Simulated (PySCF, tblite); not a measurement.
**C₃H₉BrOSi₂: geometry, infrared bands and NMR shifts**

Aim: predict the infrared bands and NMR shifts of C₃H₉BrOSi₂ (`C=CCO[SiH2][SiH2]Br`).

The runs use tblite 0.8.0 and PySCF 2.14.0, with density-fitted response routines of our own; the level of theory stands in each step. All values are computed, except where a source is named. Atoms count from 0, in the outputs and in this text.

## 1. The starting structure

16 atoms, charge 0, multiplicity 1; geometry from: force field or distance geometry start.

Bonds of the start (Å): C0–C1 1.33, C1–C2 1.52, C2–O3 1.38, O3–Si4 1.71, Si4–Si5 2.23, Si5–Br6 2.25, C0–H7 1.08, C0–H8 1.09, C1–H9 1.08, C2–H10 1.13, C2–H11 1.09, Si4–H12 1.48, Si4–H13 1.47, Si5–H14 1.48, Si5–H15 1.44.

## 2. Optimising the geometry with GFN2-xTB

What the job is given:

```
{"job": {"kind": "relax", "xc": "GFN2-xTB", "basis": "xTB"}, "charge": 0, "multiplicity": 1}
C     -2.254300     1.275600     0.516900
C     -2.550600     0.067300     0.036500
C     -1.356500    -0.817700    -0.265100
O     -0.234200    -0.069200     0.026700
Si     1.232600    -0.912200    -0.249000
Si     2.866200     0.594000    -0.032300
Br     4.244800     0.108900     1.678600
H     -3.000800     2.013300     0.788400
H     -1.211500     1.569800     0.651000
H     -3.566500    -0.275000    -0.097100
H     -1.374300    -0.906300    -1.392600
H     -1.423100    -1.790200     0.218200
H      1.434300    -1.995100     0.745700
H      1.356600    -1.475700    -1.596900
H      2.280600     1.926100     0.259900
H      3.549200     0.695400    -1.300300
```

Command:

```
$ OMP_NUM_THREADS=1 python probes_run.py task.json out
```

One launch serves the whole session: the jobs run in the order shown.

The program printed:

```text
step      E/eV     max force
  0    -616.48658    3.643
  1    -616.76521    1.741
  2    -616.85950    1.450
  3    -616.92621    1.054
  4    -617.00261    0.674
  5    -617.03955    0.590
  6    -617.09943    0.497
  7    -617.12451    0.362
  8    -617.14336    0.319
  9    -617.15390    0.238
 10    -617.16230    0.211
 11    -617.16876    0.186
 12    -617.17459    0.184
 13    -617.17952    0.167
 14    -617.18355    0.157
 15    -617.18663    0.135
 16    -617.18907    0.105
 17    -617.19121    0.112
 18    -617.19316    0.122
 19    -617.19476    0.107
 20    -617.19608    0.099
 21    -617.19742    0.096
 22    -617.19897    0.107
 23    -617.20054    0.094
 24    -617.20178    0.089
 25    -617.20271    0.098
 26    -617.20356    0.078
 27    -617.20444    0.074
 28    -617.20519    0.054
 29    -617.20571    0.048
 30    -617.20612    0.049
 31    -617.20662    0.070
 32    -617.20729    0.083
 33    -617.20807    0.073
 34    -617.20885    0.080
 35    -617.20965    0.079
 36    -617.21047    0.066
 37    -617.21127    0.068
 38    -617.21193    0.055
 39    -617.21247    0.055
 40    -617.21301    0.056
 41    -617.21371    0.064
 42    -617.21461    0.086
 43    -617.21559    0.078
 44    -617.21643    0.067
 45    -617.21700    0.053
 46    -617.21738    0.046
 47    -617.21771    0.052
 48    -617.21807    0.046
 49    -617.21850    0.066
 50    -617.21910    0.073
 51    -617.21994    0.093
 52    -617.22100    0.107
 53    -617.22214    0.088
 54    -617.22317    0.078
 55    -617.22418    0.084
 56    -617.22547    0.117
 57    -617.22689    0.109
 58    -617.22833    0.125
 59    -617.22943    0.086
 60    -617.23039    0.075
 61    -617.23087    0.075
 62    -617.23210    0.082
 63    -617.23299    0.074
 64    -617.23396    0.059
 65    -617.23452    0.074
 66    -617.23514    0.073
 67    -617.23566    0.062
 68    -617.23648    0.051
 69    -617.23704    0.060
 70    -617.23800    0.073
 71    -617.23890    0.078
 72    -617.23993    0.080
 73    -617.24099    0.077
 74    -617.24178    0.107
 75    -617.24269    0.076
 76    -617.24333    0.061
 77    -617.24430    0.081
 78    -617.24499    0.086
 79    -617.24629    0.088
 80    -617.24734    0.092
 81    -617.24834    0.078
 82    -617.24913    0.094
 83    -617.24982    0.077
 84    -617.25041    0.062
 85    -617.25096    0.053
 86    -617.25151    0.075
 87    -617.25202    0.072
 88    -617.25237    0.038
 89    -617.25251    0.033
 90    -617.25261    0.031
 91    -617.25277    0.036
 92    -617.25293    0.032
 93    -617.25314    0.029
 94    -617.25338    0.030
 95    -617.25367    0.040
 96    -617.25395    0.041
 97    -617.25422    0.032
 98    -617.25445    0.036
 99    -617.25467    0.046
100    -617.25490    0.033
101    -617.25518    0.029
102    -617.25543    0.031
103    -617.25566    0.040
104    -617.25591    0.057
105    -617.25616    0.033
106    -617.25643    0.041
107    -617.25665    0.034
108    -617.25687    0.035
109    -617.25704    0.039
110    -617.25741    0.047
111    -617.25799    0.045
112    -617.25858    0.046
113    -617.25897    0.040
114    -617.25925    0.032
115    -617.25950    0.029
116    -617.25973    0.033
117    -617.25991    0.026
118    -617.26006    0.038
119    -617.26021    0.031
120    -617.26043    0.029
121    -617.26060    0.028
122    -617.26074    0.024
123    -617.26082    0.018
124    -617.26087    0.017
125    -617.26091    0.015
126    -617.26097    0.019
127    -617.26105    0.020
128    -617.26115    0.016
129    -617.26122    0.015
130    -617.26126    0.014
131    -617.26128    0.014
132    -617.26130    0.011
133    -617.26133    0.010
134    -617.26135    0.010
135    -617.26137    0.009
```

Along the way: (not every step is listed)

```
step  energy from step 0 (eV)  largest force (eV/Å)
   0                   0.0000                3.6433
   1                  -0.2786                1.7407
   2                  -0.3729                1.4495
   3                  -0.4396                1.0537
   4                  -0.5160                0.6736
   5                  -0.5530                0.5900
   6                  -0.6128                0.4966
   7                  -0.6379                0.3615
   8                  -0.6568                0.3187
  20                  -0.7095                0.0992
  32                  -0.7207                0.0825
  44                  -0.7298                0.0666
  56                  -0.7389                0.1171
  68                  -0.7499                0.0514
  80                  -0.7608                0.0924
  92                  -0.7663                0.0323
 104                  -0.7693                0.0569
 116                  -0.7731                0.0333
 128                  -0.7746                0.0162
 130                  -0.7747                0.0136
 131                  -0.7747                0.0142
 132                  -0.7747                0.0113
 133                  -0.7748                0.0100
 134                  -0.7748                0.0105
 135                  -0.7748                0.0088
```

Close pairs (by a distance rule), those that changed most:

| bond | before (Å) | after (Å) | change (Å) |
| --- | --- | --- | --- |
| O3–Si4 | 1.714 | 1.617 | -0.097 |
| Si4–Si5 | 2.233 | 2.285 | +0.053 |
| C2–H10 | 1.131 | 1.099 | -0.032 |
| Si5–H15 | 1.444 | 1.464 | +0.020 |
| Si5–H14 | 1.484 | 1.465 | -0.020 |
| Si5–Br6 | 2.250 | 2.231 | -0.019 |
| C1–C2 | 1.517 | 1.498 | -0.018 |
| C0–C1 | 1.334 | 1.319 | -0.015 |

The end geometry stands in the next job.

## 3. Infrared spectrum with GFN2-xTB

What the job is given:

```
{"job": {"kind": "ir", "xc": "GFN2-xTB", "basis": "xTB"}, "charge": 0, "multiplicity": 1}
C     -2.188736     1.367951     0.449910
C     -2.430340     0.169225    -0.043282
C     -1.377863    -0.797025    -0.494359
O     -0.091311    -0.284068    -0.344000
Si     1.271682    -1.097984    -0.035134
Si     2.654183     0.717638     0.090237
Br     4.691461    -0.071594     0.541211
H     -2.982444     2.023344     0.762280
H     -1.182571     1.737012     0.555629
H     -3.438663    -0.205659    -0.153886
H     -1.538084    -1.043130    -1.553784
H     -1.482020    -1.731893     0.072431
H      1.144918    -1.897410     1.192704
H      1.590049    -2.063249    -1.098753
H      2.460892     1.685995     1.171916
H      2.891248     1.499791    -1.124532
```

The program printed:

```text
mode    cm-1     km/mol
  1     -19.3      1.06
  2      30.6      4.14
  3      46.9      3.93
  4      75.0      3.13
  5     102.3      2.81
  6     141.5      1.17
  7     202.6      3.74
  8     257.8      3.14
  9     357.4     52.89
 10     402.6      5.76
 11     461.9      2.41
 12     514.9     18.70
 13     535.1      2.25
 14     546.4      4.45
 15     595.5     47.48
 16     609.1     10.94
 17     681.7    990.08
 18     765.2     66.04
 19     804.1    279.46
 20     829.3    124.63
 21     851.7     34.90
 22     893.9      8.81
 23     948.7      8.08
 24     981.1      2.19
 25    1022.1     20.25
 26    1043.7    112.00
 27    1164.2    186.12
 28    1229.6      9.02
 29    1276.0      7.98
 30    1343.3     12.06
 31    1398.8      1.69
 32    1467.0      1.94
 33    1721.4     11.81
 34    2164.8    245.36
 35    2204.2     92.05
 36    2232.2    414.60
 37    2257.2    160.77
 38    2865.3     42.49
 39    2901.7     53.15
 40    3065.4     37.65
 41    3111.4     11.66
 42    3139.6     48.73
```

The strongest bands and the atoms that carry them (share of the mass-weighted mode):

```
cm⁻¹  km/mol                                   atoms
 682   990.1  H14 33 %, H15 31 %, H13 14 %, H12 12 %
 804   279.5  H15 35 %, H14 35 %, H12 11 %, H13 10 %
 829   124.6              O3 31 %, C2 26 %, Si4 23 %
1044   112.0      H9 21 %, O3 21 %, C1 17 %, H8 13 %
1164   186.1                        O3 42 %, C2 35 %
2165   245.4                      H13 53 %, H12 41 %
2232   414.6                      H14 56 %, H15 38 %
2257   160.8                      H15 58 %, H14 39 %
```

## 4. Nuclear shieldings: PBE0/pcSseg-1

Settings changed since step 3:

```diff
@@ -1,2 +1,2 @@
-{"job": {"kind": "ir", "xc": "GFN2-xTB", "basis": "xTB"}, "charge": 0, "multiplicity": 1}
+{"job": {"kind": "nmr", "xc": "PBE0", "basis": "pcSseg-1"}, "charge": 0, "multiplicity": 1}
 C     -2.188736     1.367951     0.449910
```

Method: GIAO PBE0/pcSseg-1 NMR shielding, non-relativistic, gas phase.

The program printed:

```text
coarse grid: 63128 points
cycle   1  E = -3346.9444734836  dE = -4.868e-01  |g| = 9.566e-01  |ddm| = 3.664e+00
cycle   2  E = -3346.8156844227  dE =  1.288e-01  |g| = 1.125e+00  |ddm| = 1.604e+00
cycle   3  E = -3347.0316962586  dE = -2.160e-01  |g| = 2.828e-01  |ddm| = 1.287e+00
cycle   4  E = -3347.0448539315  dE = -1.316e-02  |g| = 4.797e-02  |ddm| = 2.386e-01
cycle   5  E = -3347.0453123323  dE = -4.584e-04  |g| = 1.608e-02  |ddm| = 5.629e-02
cycle   6  E = -3347.0453723289  dE = -6.000e-05  |g| = 4.091e-03  |ddm| = 1.544e-02
cycle   7  E = -3347.0453747249  dE = -2.396e-06  |g| = 1.870e-03  |ddm| = 4.362e-03
final grid: 130112 points
cycle   8  E = -3347.0453946857  dE =  1.569e-06  |g| = 3.126e-03  |ddm| = 4.120e-03
cycle   9  E = -3347.0453898209  dE =  4.865e-06  |g| = 5.347e-03  |ddm| = 6.467e-03
cycle  10  E = -3347.0453972050  dE = -7.384e-06  |g| = 1.695e-04  |ddm| = 4.060e-03
cycle  11  E = -3347.0453972114  dE = -6.422e-09  |g| = 2.740e-05  |ddm| = 1.496e-04
cycle  12  E = -3347.0453972115  dE = -1.255e-10  |g| = 8.006e-06  |ddm| = 2.954e-05
converged SCF energy = -3347.0453972115

GIAO shielding tensors (ppm)
atom      isotropic    diamagn.    paramagn.     s11        s22        s33       span
  0 C       67.672     254.918    -187.245    -48.191     70.631    180.577    228.768
  1 C       43.989     258.052    -214.063    -74.149     56.755    149.360    223.508
  2 C      116.622     242.116    -125.494     95.204     99.324    155.336     60.132
  3 O      332.559     403.913     -71.355    302.392    333.182    362.102     59.710
  4 Si     377.673     881.153    -503.480    325.159    333.290    474.569    149.410
  5 Si     398.895     877.188    -478.293    367.627    379.998    449.059     81.432
  6 Br    2947.229    3122.944    -175.715   2829.782   2974.465   3037.440    207.659
  7 H       26.154      27.903      -1.749     23.987     25.339     29.136      5.149
  8 H       26.024      33.620      -7.595     23.672     24.277     30.125      6.452
  9 H       25.700      28.759      -3.059     24.323     25.451     27.326      3.002
 10 H       27.109      29.026      -1.917     22.098     26.293     32.936     10.838
 11 H       27.638      30.003      -2.365     22.765     27.347     32.802     10.037
 12 H       26.509      29.857      -3.348     23.233     25.946     30.349      7.116
 13 H       26.425      29.201      -2.777     22.828     25.860     30.586      7.758
 14 H       26.180      28.647      -2.466     21.021     25.522     31.999     10.978
 15 H       26.223      28.279      -2.056     21.257     25.537     31.876     10.619
```

Wall time 64 s (1 thread of Arm Neoverse N1, shared host); peak memory 1 GiB.

Shifts follow as δ = σ(reference) − σ, with reference shieldings (ppm) from runs at the same level and on the same kind of geometry: 1H TMS 31.72, 13C TMS 186.9, 29Si TMS 349.2, 17O H2O 336.1, 79Br HBr 2622. The references are single molecules in the gas phase, so shifts against H2O, NH3, PH3, H3PO4 or CFCl3 are not on the usual liquid scales and can be off by tens of ppm. Atoms listed in one row are averaged.

| atoms | environment | σ (ppm) | δ (ppm) | δ scaled to CDCl3 |
| --- | --- | --- | --- | --- |
| C1 | alkene CH | 44.0 | 142.9 | 137.6 |
| C0 | terminal =CH2 carbon | 67.7 | 119.3 | 114.5 |
| C2 | allylic sp3 CH2 bonded to O | 116.6 | 70.3 | 66.7 |
| H9 | hydrogen on an alkene CH | 25.70 | 6.02 | 5.78 |
| H8 | hydrogen on a terminal =CH2 carbon | 26.02 | 5.69 | 5.47 |
| H7 | hydrogen on a terminal =CH2 carbon | 26.15 | 5.56 | 5.35 |
| H14, H15 | hydrogen on a silicon bonded to Br, Si | 26.20 | 5.52 | – |
| H12, H13 | hydrogen on a silicon bonded to O, Si | 26.47 | 5.25 | – |
| H10, H11 | hydrogen on an allylic sp3 CH2 bonded to O | 27.37 | 4.34 | 4.20 |
| O3 | oxygen bonded to C, Si | 332.6 | 3.5 | – |
| Si4 | silicon bonded to O, Si, 2 H | 377.7 | -28.5 | – |
| Si5 | silicon bonded to Br, Si, 2 H | 398.9 | -49.7 | – |
| Br6 | bromine bonded to Si | 2947 | -325 | – |

The scaled column applies a straight-line fit of computed shieldings to shifts measured in CDCl3, with any fitted terms for Cl, Br or S neighbours (root-mean-square error 0.16 ppm for H, 1.9 ppm for C).

Charges from the same density, by scheme (e):

```csv
atoms,Mulliken,IAO,Hirshfeld,ESP fit
C0,-0.13,-0.32,-0.11,-0.52
C1,-0.30,-0.15,-0.05,-0.05
C2,0.15,-0.05,0.01,-0.04
O3,-0.65,-0.64,-0.21,-0.21
Si4,0.59,0.74,0.32,0.41
Si5,0.39,0.43,0.24,0.01
Br6,-0.39,-0.29,-0.14,-0.17
```

Mayer bond orders: C0–C1 2.00, C1–C2 1.04, C2–O3 0.89, O3–Si4 0.95, Si4–Si5 0.91, Si5–Br6 0.87.

## 5. What came out

```
                                                              quantity                                   value
                             strongest single infrared mode (GFN2-xTB)                    682 cm⁻¹, 990 km/mol
                                          zero-point energy (GFN2-xTB)                           67.5 kcal/mol
                                13C shifts against TMS (PBE0/pcSseg-1)                  142.9, 119.3, 70.3 ppm
1H shifts against TMS (PBE0/pcSseg-1, means over atoms taken as alike)  6.02, 5.69, 5.56, 5.52, 5.25, 4.34 ppm
                                17O shifts against H2O (PBE0/pcSseg-1)                                 3.5 ppm
                               29Si shifts against TMS (PBE0/pcSseg-1)                        -28.5, -49.7 ppm
                               79Br shifts against HBr (PBE0/pcSseg-1)                                -325 ppm
```

What this shows: The optimisation took 135 steps and gained 0.775 eV; among the close pairs (by a distance rule), O3–Si4 changed most, from 1.714 to 1.617 Å. The lowest mode is slightly imaginary (19i cm⁻¹), a soft motion within the noise of the Hessian, so the minimum is not strictly shown. The strongest single mode, at 682 cm⁻¹, is carried by H14, H15, H13, H12. GFN2-xTB is a fitted tight-binding method: band positions and strengths are rough. Its intensities can rank the bands wrongly. C1 (alkene CH) lies farthest downfield among carbon, at 142.9 ppm; an sp2 carbon of a C=C bond. H9 (hydrogen on an alkene CH) lies farthest downfield among hydrogen, at 6.02 ppm; olefinic region. Spin-orbit coupling is left out, which matters for shieldings and couplings at and beside the heavy atoms.
